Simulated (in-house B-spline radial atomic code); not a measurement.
# Be³⁺: numerical settings, good and bad

Aim: try Be³⁺ with numerical settings changed, some of them on purpose beyond sense, against a run with standard settings.

Method: non-relativistic LDA (Slater, VWN5), spin-polarised, spherical fractional occupations, point nucleus, basis-set limit. Code: in-house B-spline radial atomic code version 1.

## 1. What is computed

```
element       : beryllium (Z = 4)
charge        : +3
electrons     : 1
configuration : 1s1
Hamiltonian   : non-relativistic
nucleus       : point
```

Where spins are not typed, each open shell is filled with up spins first.

A run counts as converged when the orbital gradient is under the tolerance times 10 hartree (or under the basis's noise floor) and the energy moved by less than 1e-8 hartree times the root of its size. Energy differences under 2e-08 hartree are noise.

Settings of the run:

```ini
Z = 4
electrons = 1.0
configuration = 1s1
hamiltonian = nr
method = lda,vwn
spin_polarised = True
knot_spacing = 0.22
spline_order = 8
gauss_points = 12
box_radius = 16.22
max_iterations = 70
damping = 0.5
damped_steps = 3
diis_vectors = 10
tolerance = 1e-08
start = Thomas-Fermi
```

This reference run was done before. Its total energy is -7.861173 hartree, and its levels are (the highest eight at most):

```csv
orbital,occupation,energy (eV),<r> (bohr)
1s up,1,-190.06,0.3806
```

## 2. Spline order 6; box radius 3.24; first knot 0.75; cap on iterations 100

The settings differ from step 1 so:

```diff
@@ -7,6 +7,7 @@
 knot_spacing = 0.22
-spline_order = 8
+spline_order = 6
 gauss_points = 12
-box_radius = 16.22
-max_iterations = 70
+box_radius = 3.24
+first_knot = 0.75
+max_iterations = 100
 damping = 0.5
```

Command:

```bash
$ python run_scf.py task.json out
```

task.json lists these runs, among others, and the program works through them in turn.

Results of the run (chosen fields of its result record, rounded):

```text
{
  "status": "converged",
  "scf [iteration, energy, orbital gradient]": [
    [1, -7.85531748224, 0.0483],
    [2, -7.85663539171, 0.0013],
    [3, -7.85663617081, 0.000634],
    [4, -7.85663635453, 0.000309],
    [5, -7.8566364112, 7.76e-06],
    [6, -7.85663641125, 3.34e-08]
  ],
  "energy [hartree]": {"total": -7.85663641125, "kinetic": 7.79948885345, "nuclear": -15.7939738977, "coulomb": 1.23441113778, "xc": -1.09656250473},
  "orbitals [hartree, bohr; first row names the columns]": [
    ["name", "occ", "eps", "<r>"],
    ["1s up", 1.0, -6.9794035, 0.3805]
  ],
  "sum_r [bohr^k]": {"-1": 3.948493, "1": 0.3805001, "2": 0.1938828},
  "energy_minus_base [hartree]": 0.00453621301
}
```

It took 0.01 s on 1 thread, shared host.

energy_minus_base is the energy less that of the reference run.

## 3. Knot spacing (logarithmic) 0.4; spline order 10; box radius 4.87; first knot 0.25; cap on iterations 100

The settings differ from step 2 so:

```diff
@@ -6,7 +6,7 @@
 spin_polarised = True
-knot_spacing = 0.22
-spline_order = 6
+knot_spacing = 0.4
+spline_order = 10
 gauss_points = 12
-box_radius = 3.24
-first_knot = 0.75
+box_radius = 4.87
+first_knot = 0.25
 max_iterations = 100
```

Results of the run:

```text
{
  "status": "converged",
  "scf [iteration, energy, orbital gradient]": [
    [1, -7.8598598884, 0.028],
    [2, -7.86117161374, 0.000659],
    [3, -7.8611723858, 0.000319],
    [4, -7.86117256786, 0.000155],
    [5, -7.86117262402, 4.67e-06],
    [6, -7.86117262407, 2.41e-08]
  ],
  "energy [hartree]": {"total": -7.86117262407, "kinetic": 7.83614838269, "nuclear": -15.8348261958, "coulomb": 1.23359393023, "xc": -1.09608874115},
  "orbitals [hartree, bohr; first row names the columns]": [
    ["name", "occ", "eps", "<r>"],
    ["1s up", 1.0, -6.9846002, 0.38058]
  ],
  "sum_r [bohr^k]": {"-1": 3.958707, "1": 0.3805836, "2": 0.1938559},
  "energy_minus_base [hartree]": 1.93558058e-10
}
```

It took 0.01 s on 1 thread, shared host.

## 4. Knot spacing (logarithmic) 0.3; spline order 6; Gauss points an interval 8; box radius 3.24; cap on iterations 100

Settings of the run:

```ini
Z = 4
electrons = 1.0
configuration = 1s1
hamiltonian = nr
method = lda,vwn
spin_polarised = True
knot_spacing = 0.3
spline_order = 6
gauss_points = 8
box_radius = 3.24
max_iterations = 100
damping = 0.5
damped_steps = 3
diis_vectors = 10
tolerance = 1e-08
start = Thomas-Fermi
```

Results of the run:

```text
{
  "status": "converged",
  "scf [iteration, energy, orbital gradient]": [
    [1, -7.85985977827, 0.0197],
    [2, -7.86117148207, 0.000439],
    [3, -7.8611722541, 0.000212],
    [4, -7.86117243615, 0.000103],
    [5, -7.86117249231, 3.33e-06],
    [6, -7.86117249236, 1.81e-08]
  ],
  "energy [hartree]": {"total": -7.86117249235, "kinetic": 7.83615087697, "nuclear": -15.8348286483, "coulomb": 1.23359426606, "xc": -1.09608898709},
  "orbitals [hartree, bohr; first row names the columns]": [
    ["name", "occ", "eps", "<r>"],
    ["1s up", 1.0, -6.9845998, 0.38058]
  ],
  "sum_r [bohr^k]": {"-1": 3.958707, "1": 0.3805833, "2": 0.1938551},
  "energy_minus_base [hartree]": 1.3190557e-07
}
```

Wall time 0.01 s (1 thread, shared host).

## 5. Gauss points an interval 6; box radius 0.97; cap on iterations 100

The settings differ from step 4 so:

```diff
@@ -6,6 +6,6 @@
 spin_polarised = True
-knot_spacing = 0.3
-spline_order = 6
-gauss_points = 8
-box_radius = 3.24
+knot_spacing = 0.22
+spline_order = 8
+gauss_points = 6
+box_radius = 0.97
 max_iterations = 100
```

Results of the run:

```text
{
  "status": "converged",
  "warnings": ["1s up reaches the box edge"],
  "scf [iteration, energy, orbital gradient]": [
    [1, -7.51691235503, 0.0104],
    [2, -7.51759700728, 9.24e-05],
    [3, -7.51759709321, 4.57e-05],
    [4, -7.5175971142, 2.26e-05],
    [5, -7.51759712098, 3.9e-07],
    [6, -7.51759712098, 2.26e-09]
  ],
  "energy [hartree]": {"total": -7.51759712098, "kinetic": 9.45992600889, "nuclear": -17.1380702948, "coulomb": 1.37478023574, "xc": -1.21423307085},
  "orbitals [hartree, bohr; first row names the columns]": [
    ["name", "occ", "eps", "<r>"],
    ["1s up", 1.0, -6.5387478, 0.33327]
  ],
  "sum_r [bohr^k]": {"-1": 4.284518, "1": 0.3332683, "2": 0.1394894},
  "energy_minus_base [hartree]": 0.343575503
}
```

It took 0.01 s on 1 thread, shared host.

It converged, but the warnings show orbitals that are unbound or carry amplitude at the edge of the box (from a small box or a coarse basis), so the numbers can't be trusted as the atom's.

## 6. Knot spacing (logarithmic) 1.4; spline order 5; Gauss points an interval 16; first knot 0.25; cap on iterations 60

Settings of the run:

```ini
Z = 4
electrons = 1.0
configuration = 1s1
hamiltonian = nr
method = lda,vwn
spin_polarised = True
knot_spacing = 1.4
spline_order = 5
gauss_points = 16
box_radius = 16.22
first_knot = 0.25
max_iterations = 60
damping = 0.5
damped_steps = 3
diis_vectors = 10
tolerance = 1e-08
start = Thomas-Fermi
```

Results of the run:

```text
{
  "status": "converged",
  "scf [iteration, energy, orbital gradient]": [
    [1, -7.75339147563, 0.0315],
    [2, -7.75409504591, 0.000666],
    [3, -7.75409521624, 0.000327],
    [4, -7.75409525737, 0.000161],
    [5, -7.75409527046, 2.89e-06],
    [6, -7.75409527047, 1.61e-08]
  ],
  "energy [hartree]": {"total": -7.75409527047, "kinetic": 7.36510625023, "nuclear": -15.246810507, "coulomb": 1.17106335174, "xc": -1.0434543654},
  "orbitals [hartree, bohr; first row names the columns]": [
    ["name", "occ", "eps", "<r>"],
    ["1s up", 1.0, -6.9226697, 0.3983]
  ],
  "sum_r [bohr^k]": {"-1": 3.811703, "1": 0.3982952, "2": 0.2133535},
  "energy_minus_base [hartree]": 0.107077354
}
```

Run time: 0.01 s. Hardware: 1 thread, shared host.

## 7. Configuration 1s1 1p1

Settings of the run:

```ini
Z = 4
electrons = 2.0
configuration = 1s1 1p1
hamiltonian = nr
method = lda,vwn
spin_polarised = True
knot_spacing = 0.22
spline_order = 8
gauss_points = 12
box_radius = 16.22
max_iterations = 60
damping = 0.5
damped_steps = 3
diis_vectors = 10
tolerance = 1e-08
start = Thomas-Fermi
```

Results of the run:

```text
{
  "status": "refused",
  "warnings": ["error: there is no 1p shell"]
}
```

The program refused this input: the shell does not exist, since n must exceed l. To mend it, name a shell with l below n.

## 8. Another Hamiltonian or method

Settings of the run:

```ini
Z = 4
electrons = 1.0
configuration = 1s1
hamiltonian = dirac
method = hf
spin_polarised = True
nucleus = fermi
rms_radius = 2.519
mass_number = 9
atomic_mass = 9.012183062
speed_of_light = 137.035999084
knot_spacing = 0.22
spline_order = 8
gauss_points = 12
box_radius = 16.22
max_iterations = 70
damping = 0.5
damped_steps = 3
diis_vectors = 10
tolerance = 1e-08
start = Thomas-Fermi
```

Results of the run:

```text
{
  "status": "refused",
  "warnings": ["error: spin polarisation is not served with the Dirac Hamiltonian"]
}
```

Refused before any iteration: this program has no spin polarisation with the Dirac Hamiltonian. To mend it, switch it off, or take X2C.

## 9. What each setting did

| run | outcome | iterations | energy less the reference (hartree) |
| --- | --- | --- | --- |
| reference | converged | 6 | 0 |
| spline order 6; box radius 3.24; first knot 0.75; cap on iterations 100 | converged | 6 | +0.00454 |
| knot spacing (logarithmic) 0.4; spline order 10; box radius 4.87; first knot 0.25; cap on iterations 100 | converged | 6 | below noise |
| knot spacing (logarithmic) 0.3; spline order 6; Gauss points an interval 8; box radius 3.24; cap on iterations 100 | converged | 6 | +1.32e-07 |
| Gauss points an interval 6; box radius 0.97; cap on iterations 100 | converged | 6 | +0.344 |
| knot spacing (logarithmic) 1.4; spline order 5; Gauss points an interval 16; first knot 0.25; cap on iterations 60 | converged | 6 | +0.107 |
| Configuration 1s1 1p1 | refused | - | - |
| Another Hamiltonian or method | refused | - | - |

Of 7 changed inputs, 2 gave the reference energy within 1e-05 hartree, 3 converged to another value and 2 met a refusal. The worst converged miss is +0.344 hartree (Gauss points an interval 6; box radius 0.97; cap on iterations 100): that the iterations converge says nothing of the basis, the quadrature or the box.
